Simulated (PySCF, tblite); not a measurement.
# C₃H₁₂BPSi: geometry, infrared bands and NMR shifts

Aim: predict the infrared bands and NMR shifts of C₃H₁₂BPSi (`[BH3-][P@@H+]1[C@H](C)[C@@H]1[SiH3]`).

Computed with tblite 0.8.0 and PySCF 2.14.0, with density-fitted response routines of our own, on a single molecule in the gas phase. Atoms are numbered from 0 throughout.

### Step 1. The starting structure

18 atoms, charge 0, multiplicity 1; geometry from: force field or distance geometry start.

Bonds of the start (Å): B0–P1 1.91, P1–C2 1.86, C2–C3 1.52, C2–C4 1.48, C4–Si5 1.88, C4–P1 1.85, B0–H6 1.18, B0–H7 1.20, B0–H8 1.19, P1–H9 1.40, C2–H10 1.11, C3–H11 1.11, C3–H12 1.10, C3–H13 1.11, C4–H14 1.12, Si5–H15 1.47, Si5–H16 1.48, Si5–H17 1.47.

### Step 2. Optimising the geometry with GFN2-xTB

The job: settings as JSON, then the geometry in Å.

```
{"job": {"kind": "relax", "xc": "GFN2-xTB", "basis": "xTB"}, "charge": 0, "multiplicity": 1}
B     -0.683000    -1.941400     0.695600
P     -0.396700    -1.061300    -0.977500
C      0.991000     0.177600    -0.960200
C      1.738800     0.336300     0.351600
C     -0.349100     0.780800    -1.103100
Si    -1.204900     1.683600     0.311000
H      0.348500    -2.157100     1.229400
H     -1.372100    -1.263900     1.403100
H     -1.241000    -2.976400     0.497100
H     -0.351800    -1.814700    -2.154900
H      1.585300     0.169500    -1.895600
H      2.567300    -0.408900     0.382300
H      2.166400     1.350600     0.429800
H      1.116000     0.156100     1.251900
H     -0.587400     1.132900    -2.137900
H     -2.651600     1.691500     0.078300
H     -0.719000     3.076600     0.349900
H     -0.965600     1.074600     1.630800
```

Started as:

```console
OMP_NUM_THREADS=1 python probes_run.py task.json out
```

The driver reads the jobs from task.json and runs them one after another.

Output:

```text
step      E/eV     max force
  0    -489.04023    1.976
  1    -489.16117    0.858
  2    -489.23366    0.739
  3    -489.28915    0.687
  4    -489.32229    0.547
  5    -489.34358    0.361
  6    -489.35661    0.341
  7    -489.36929    0.309
  8    -489.38492    0.304
  9    -489.39850    0.278
 10    -489.40800    0.252
 11    -489.41406    0.180
 12    -489.41818    0.162
 13    -489.42201    0.146
 14    -489.42544    0.152
 15    -489.42815    0.111
 16    -489.43033    0.100
 17    -489.43234    0.107
 18    -489.43451    0.143
 19    -489.43694    0.159
 20    -489.43931    0.126
 21    -489.44135    0.121
 22    -489.44310    0.106
 23    -489.44483    0.115
 24    -489.44669    0.134
 25    -489.44840    0.104
 26    -489.44952    0.068
 27    -489.45018    0.062
 28    -489.45078    0.069
 29    -489.45156    0.076
 30    -489.45256    0.090
 31    -489.45352    0.072
 32    -489.45420    0.070
 33    -489.45466    0.061
 34    -489.45509    0.046
 35    -489.45550    0.048
 36    -489.45587    0.045
 37    -489.45616    0.049
 38    -489.45643    0.045
 39    -489.45677    0.041
 40    -489.45714    0.044
 41    -489.45744    0.041
 42    -489.45763    0.040
 43    -489.45780    0.043
 44    -489.45803    0.049
 45    -489.45838    0.064
 46    -489.45879    0.061
 47    -489.45915    0.050
 48    -489.45942    0.042
 49    -489.45964    0.035
 50    -489.45986    0.033
 51    -489.46007    0.045
 52    -489.46027    0.048
 53    -489.46048    0.039
 54    -489.46070    0.039
 55    -489.46090    0.031
 56    -489.46105    0.029
 57    -489.46120    0.031
 58    -489.46137    0.045
 59    -489.46158    0.045
 60    -489.46180    0.032
 61    -489.46198    0.025
 62    -489.46213    0.034
 63    -489.46229    0.042
 64    -489.46247    0.035
 65    -489.46264    0.033
 66    -489.46284    0.035
 67    -489.46310    0.044
 68    -489.46345    0.051
 69    -489.46383    0.045
 70    -489.46416    0.040
 71    -489.46445    0.051
 72    -489.46486    0.064
 73    -489.46551    0.067
 74    -489.46632    0.073
 75    -489.46673    0.119
 76    -489.46738    0.064
 77    -489.46789    0.049
 78    -489.46855    0.042
 79    -489.46956    0.055
 80    -489.47091    0.065
 81    -489.47275    0.078
 82    -489.47379    0.080
 83    -489.47214    0.206
 84    -489.47493    0.060
 85    -489.47543    0.056
 86    -489.47573    0.241
 87    -489.47804    0.042
 88    -489.47862    0.048
 89    -489.47937    0.073
 90    -489.47978    0.067
 91    -489.48069    0.061
 92    -489.48214    0.064
 93    -489.48364    0.100
 94    -489.48470    0.094
 95    -489.48551    0.090
 96    -489.48659    0.087
 97    -489.48766    0.089
 98    -489.48922    0.072
 99    -489.48993    0.049
100    -489.49101    0.067
101    -489.49195    0.062
102    -489.49259    0.098
103    -489.49354    0.052
104    -489.49401    0.040
105    -489.49497    0.048
106    -489.49558    0.054
107    -489.49651    0.041
108    -489.49684    0.032
109    -489.49705    0.032
110    -489.49727    0.031
111    -489.49765    0.042
112    -489.49806    0.042
113    -489.49836    0.026
114    -489.49852    0.027
115    -489.49866    0.028
116    -489.49890    0.050
117    -489.49928    0.060
118    -489.49979    0.050
119    -489.50014    0.043
120    -489.50036    0.035
121    -489.50060    0.049
122    -489.50088    0.054
123    -489.50114    0.040
124    -489.50132    0.030
125    -489.50145    0.025
126    -489.50158    0.037
127    -489.50173    0.040
128    -489.50184    0.028
129    -489.50192    0.023
130    -489.50198    0.018
131    -489.50207    0.026
132    -489.50216    0.025
133    -489.50222    0.013
134    -489.50225    0.012
135    -489.50226    0.011
136    -489.50228    0.012
137    -489.50231    0.015
138    -489.50235    0.014
139    -489.50239    0.009
```

Step by step: (not every step is listed)

| step | energy from step 0 (eV) | largest force (eV/Å) |
| --- | --- | --- |
| 0 | 0.0000 | 1.9762 |
| 1 | -0.1209 | 0.8581 |
| 2 | -0.1934 | 0.7385 |
| 3 | -0.2489 | 0.6868 |
| 4 | -0.2821 | 0.5472 |
| 5 | -0.3033 | 0.3609 |
| 6 | -0.3164 | 0.3412 |
| 7 | -0.3291 | 0.3092 |
| 8 | -0.3447 | 0.3043 |
| 20 | -0.3991 | 0.1255 |
| 32 | -0.4140 | 0.0700 |
| 44 | -0.4178 | 0.0487 |
| 56 | -0.4208 | 0.0292 |
| 68 | -0.4232 | 0.0509 |
| 80 | -0.4307 | 0.0652 |
| 92 | -0.4419 | 0.0641 |
| 104 | -0.4538 | 0.0400 |
| 116 | -0.4587 | 0.0503 |
| 128 | -0.4616 | 0.0278 |
| 134 | -0.4620 | 0.0116 |
| 135 | -0.4620 | 0.0108 |
| 136 | -0.4620 | 0.0118 |
| 137 | -0.4621 | 0.0153 |
| 138 | -0.4621 | 0.0141 |
| 139 | -0.4622 | 0.0092 |

Distances of close pairs at the start and the end, largest changes first:

| bond | before (Å) | after (Å) | change (Å) |
| --- | --- | --- | --- |
| C2–C4 | 1.477 | 1.523 | +0.046 |
| C4–H14 | 1.119 | 1.087 | -0.032 |
| B0–P1 | 1.912 | 1.942 | +0.030 |
| P1–C2 | 1.860 | 1.831 | -0.029 |
| C3–H11 | 1.115 | 1.089 | -0.026 |
| C3–H13 | 1.109 | 1.088 | -0.022 |
| C2–H10 | 1.108 | 1.087 | -0.021 |
| Si5–H17 | 1.473 | 1.459 | -0.015 |

The end geometry stands in the next job.

### Step 3. Harmonic vibrations with GFN2-xTB

The job: settings as JSON, then the geometry in Å.

```
{"job": {"kind": "ir", "xc": "GFN2-xTB", "basis": "xTB"}, "charge": 0, "multiplicity": 1}
B     -0.713035    -2.215451     0.777121
P     -0.236961    -1.161812    -0.783483
C      1.015756     0.169809    -0.890918
C      1.790268     0.533239     0.350458
C     -0.422585     0.645178    -1.048259
Si    -1.272757     1.727009     0.251574
H     -0.000328    -3.165629     0.729162
H     -0.484646    -1.483395     1.687362
H     -1.865366    -2.473376     0.641307
H     -0.238020    -1.613714    -2.108866
H      1.617456     0.201288    -1.796128
H      2.712938    -0.042551     0.404402
H      2.045167     1.593019     0.345310
H      1.204242     0.322914     1.242273
H     -0.690736     0.908541    -2.068312
H     -2.644100     1.939007    -0.215656
H     -0.554351     3.006507     0.288492
H     -1.271700     1.115735     1.575837
```

Output:

```text
mode    cm-1     km/mol
  1      69.8      2.68
  2      81.3      0.56
  3     121.5      2.31
  4     136.6      2.34
  5     158.4      1.83
  6     183.5      0.18
  7     203.6      0.75
  8     281.4      0.31
  9     390.7      1.22
 10     454.3      3.79
 11     514.9     25.75
 12     560.5     46.63
 13     587.7     27.02
 14     705.6      2.22
 15     715.1     42.31
 16     720.4     54.41
 17     743.0     10.22
 18     769.8      5.33
 19     771.5    160.34
 20     784.5    205.81
 21     792.3    357.07
 22     877.0     70.71
 23     950.7      6.36
 24     966.4     60.29
 25     985.0     57.60
 26    1054.2      7.44
 27    1077.5    101.64
 28    1080.1     90.54
 29    1179.8      8.00
 30    1193.7     24.84
 31    1208.6     21.09
 32    1224.1     43.97
 33    1309.1     12.64
 34    1408.7      5.74
 35    1480.7      4.54
 36    1487.7      5.65
 37    2218.6    285.38
 38    2233.6    304.27
 39    2265.0    289.24
 40    2310.7    216.20
 41    2446.0    140.55
 42    2463.4    162.32
 43    2467.9    140.01
 44    2978.7     10.60
 45    2991.8     30.87
 46    3001.3     31.04
 47    3023.3     26.32
 48    3036.3     12.25
```

Which atoms move in the most intense modes:

```
cm⁻¹  km/mol                         atoms
 772   160.3            H16 44 %, H15 37 %
 784   205.8  H17 46 %, H16 33 %, H15 14 %
 792   357.1  H15 37 %, H17 33 %, H16 18 %
2219   285.4                       H9 96 %
2234   304.3                      H16 97 %
2265   289.2                      H15 97 %
2311   216.2                      H17 96 %
2463   162.3              H6 49 %, H8 41 %
```

### Step 4. Nuclear shieldings: PBE0/pcSseg-1

Same as in step 3 but for these lines:

```diff
@@ -1,2 +1,2 @@
-{"job": {"kind": "ir", "xc": "GFN2-xTB", "basis": "xTB"}, "charge": 0, "multiplicity": 1}
+{"job": {"kind": "nmr", "xc": "PBE0", "basis": "pcSseg-1"}, "charge": 0, "multiplicity": 1}
 B     -0.713035    -2.215451     0.777121
```

Method: GIAO PBE0/pcSseg-1 NMR shielding, non-relativistic, gas phase.

Output:

```text
coarse grid: 15032 points
cycle   1  E = -776.6040370664  dE =  4.589e-01  |g| = 4.371e-01  |ddm| = 3.691e+00
cycle   2  E = -776.6034854800  dE =  5.516e-04  |g| = 4.456e-01  |ddm| = 1.065e+00
cycle   3  E = -776.6640874585  dE = -6.060e-02  |g| = 5.092e-02  |ddm| = 5.593e-01
cycle   4  E = -776.6645952851  dE = -5.078e-04  |g| = 2.947e-02  |ddm| = 1.061e-01
cycle   5  E = -776.6648495229  dE = -2.542e-04  |g| = 7.182e-03  |ddm| = 4.080e-02
cycle   6  E = -776.6648625195  dE = -1.300e-05  |g| = 1.220e-03  |ddm| = 9.294e-03
cycle   7  E = -776.6648629085  dE = -3.890e-07  |g| = 2.977e-04  |ddm| = 1.592e-03
final grid: 133152 points
cycle   8  E = -776.7007081827  dE = -4.058e-05  |g| = 7.869e-03  |ddm| = 3.151e-02
cycle   9  E = -776.7006958179  dE =  1.236e-05  |g| = 1.042e-02  |ddm| = 1.694e-02
cycle  10  E = -776.7007243663  dE = -2.855e-05  |g| = 1.332e-03  |ddm| = 1.101e-02
cycle  11  E = -776.7007248958  dE = -5.295e-07  |g| = 2.219e-04  |ddm| = 1.849e-03
cycle  12  E = -776.7007249091  dE = -1.334e-08  |g| = 5.894e-05  |ddm| = 3.301e-04
cycle  13  E = -776.7007249101  dE = -9.595e-10  |g| = 1.794e-05  |ddm| = 1.066e-04
converged SCF energy = -776.7007249101

GIAO shielding tensors (ppm)
atom      isotropic    diamagn.    paramagn.     s11        s22        s33       span
  0 B      154.052     189.521     -35.470    147.285    151.511    163.359     16.074
  1 P      523.616     968.361    -444.745    357.089    391.877    821.883    464.795
  2 C      167.386     258.624     -91.238    139.192    166.706    196.261     57.069
  3 C      173.114     247.557     -74.444    162.889    167.806    188.646     25.758
  4 C      182.328     263.638     -81.310    154.582    183.710    208.693     54.111
  5 Si     428.355     880.241    -451.886    408.327    416.854    459.884     51.557
  6 H       30.606      28.855       1.751     26.348     28.968     36.501     10.153
  7 H       31.145      29.635       1.510     26.486     30.552     36.398      9.912
  8 H       30.531      28.911       1.620     26.483     29.088     36.021      9.538
  9 H       29.182      31.231      -2.049     21.237     25.186     41.124     19.887
 10 H       29.704      33.098      -3.395     22.893     26.704     39.514     16.621
 11 H       30.020      29.382       0.638     24.913     26.990     38.158     13.245
 12 H       30.083      30.079       0.004     24.801     27.854     37.593     12.792
 13 H       30.672      31.305      -0.633     25.725     30.281     36.009     10.284
 14 H       30.860      33.474      -2.615     23.844     26.832     41.902     18.058
 15 H       27.592      28.958      -1.365     24.023     25.115     33.639      9.617
 16 H       27.558      29.295      -1.737     23.362     25.787     33.526     10.164
 17 H       27.654      29.105      -1.451     23.188     27.527     32.245      9.057
```

It took 23 s on 1 thread of Arm Neoverse V1, shared host; peak memory 0.82 GiB.

The references, computed at this level on geometries of the same kind, shield at (ppm): 1H TMS 31.72, 13C TMS 186.9, 29Si TMS 349.2, 31P H3PO4 318.4, 11B BF3·OEt2 100.1. Their shielding less the atom's gives the shift. The references are single molecules in the gas phase, so shifts against H2O, NH3, PH3, H3PO4 or CFCl3 are not on the usual liquid scales and can be off by tens of ppm. Atoms listed in one row are averaged.

```csv
atoms,environment,σ (ppm),δ (ppm),δ scaled to CDCl3
C2,three-membered-ring carbon,167.4,19.5,17.2
C3,methyl carbon,173.1,13.8,11.6
C4,three-membered-ring carbon,182.3,4.6,2.6
"H15, H16, H17",hydrogen on a silicon bonded to C,27.60,4.12,–
H9,"hydrogen on a phosphorus bonded to 2 C, B, in a 3-membered ring",29.18,2.53,–
H10,hydrogen on a three-membered-ring carbon,29.70,2.01,2.00
"H11, H12, H13",hydrogen on a methyl carbon,30.26,1.46,1.48
"H6, H7, H8",hydrogen on a boron bonded to P,30.76,0.96,–
H14,hydrogen on a three-membered-ring carbon,30.86,0.86,0.91
B0,"boron bonded to P, 3 H",154.1,-54.0,–
P1,"phosphorus bonded to 2 C, B, H, in a 3-membered ring",523.6,-205.2,–
Si5,"silicon bonded to C, 3 H",428.4,-79.2,–
```

The scaled column applies a straight-line fit of computed shieldings to shifts measured in CDCl3 (root-mean-square error 0.16 ppm for H, 1.9 ppm for C).

The run also stored atomic charges by several schemes (e):

```csv
atoms,Mulliken,IAO,Hirshfeld,ESP fit
B0,-0.20,-0.64,-0.14,-0.21
P1,0.29,0.77,0.31,0.25
C2,-0.40,-0.26,-0.05,-0.03
C3,-0.20,-0.42,-0.11,-0.42
C4,-0.63,-0.57,-0.15,-0.26
Si5,0.55,0.61,0.32,0.33
```

Mayer bond orders: B0–P1 0.77, P1–C2 0.91, C2–C3 1.04, C2–C4 0.88, C4–Si5 0.84, C4–P1 0.91.

Ring of atoms P1, C2, C4: NICS(0) -37.2, NICS(1) -8.8, NICS(1)zz -20.2 ppm (means of both faces).

In rings of three or four atoms NICS is ruled by the nearby σ bonds, so it says little on aromaticity.

### Step 5. Summary of results

| quantity | value |
| --- | --- |
| strongest single infrared mode (GFN2-xTB) | 792 cm⁻¹, 357 km/mol |
| zero-point energy (GFN2-xTB) | 83.9 kcal/mol |
| 13C shifts against TMS (PBE0/pcSseg-1) | 19.5, 13.8, 4.6 ppm |
| 1H shifts against TMS (PBE0/pcSseg-1, means over atoms taken as alike) | 4.12, 2.53, 2.01, 1.46, 0.96, 0.86 ppm |
| 11B shifts against BF3·OEt2 (PBE0/pcSseg-1) | -54.0 ppm |
| 31P shifts against H3PO4 (PBE0/pcSseg-1) | -205.2 ppm |
| 29Si shifts against TMS (PBE0/pcSseg-1) | -79.2 ppm |

In words: Over 139 steps the energy fell by 0.462 eV; of the close pairs, C2–C4 changed most, 1.477 to 1.523 Å. No mode is imaginary among the 48: a minimum at this level. The strongest single mode, at 792 cm⁻¹, is carried by H15, H17, H16. Unscaled tight-binding wavenumbers are off by several per cent, some by more. Its intensities can rank the bands wrongly. At PBE0/pcSseg-1: Shielding is most anisotropic at P1 (span 465 ppm, paramagnetic term -445 ppm).
